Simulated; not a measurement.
# Exchange and kinetic functionals tested on atomic densities: Cn, He, K⁺, Cd²⁺, C⁴⁺, Rf²⁺

An exercise on one series of results from a longer session: the logs are not shown, and one member is left open.

Program: a radial shooting solver on a logarithmic mesh, Libxc functionals. Level of theory: non-relativistic Kohn-Sham, r2SCAN, spin-polarised, spherical densities, point nucleus. These are calculated values, not measurements, unless marked.

## The system

```
species : Cn ([Rn] 5f14 6d10 7s2), He ([He]), K⁺ ([Ar]), Cd²⁺ ([Kr] 4d10), C⁴⁺ ([He]), Rf²⁺ ([Rn] 5f14 7s2)
```

Set-up of the first run:

The run's settings:

```text
Z 112
configuration [Rn] 5f14 6d10 7s2
relativity non-relativistic
functional r2scan,r2scan
spin polarised
nucleus point
```

Among the steps run: Cn, [Rn] 5f14 6d10 7s2.

One table of the session follows, with a row left open; its other results are not shown here.

It belongs to the step «Cn, [Rn] 5f14 6d10 7s2». Radial moments (bohr):

| level | <r> | outermost maximum (interpolated) | 90 % within | nodes |
| --- | --- | --- | --- | --- |
| 5s | 0.5541 | 0.536 | 0.776 | 4 |
| 5p | 0.5670 | 0.544 | 0.799 | 3 |
| 5d | 0.5978 | 0.560 | 0.857 | 2 |
| 5f | 0.6799 | 0.595 | 1.02 | 1 |
| 6s | ? | ? | ? | ? |
| 6p | 1.268 | 1.15 | 1.81 | 4 |
| 6d | 1.659 | 1.36 | 2.50 | 3 |
| 7s | 3.394 | 2.82 | 5.05 | 6 |

Estimate the missing values for 6s.

As computed: <r>: 1.168; outermost maximum (interpolated): 1.08; 90 % within: 1.65; nodes: 5. In the column «<r>» it lies between 5f (0.6799) and 6p (1.268).

Cost: 6 timed runs behind this took 0.11 to 0.53 s of wall time each (median 0.23 s), on one thread (processor not recorded).
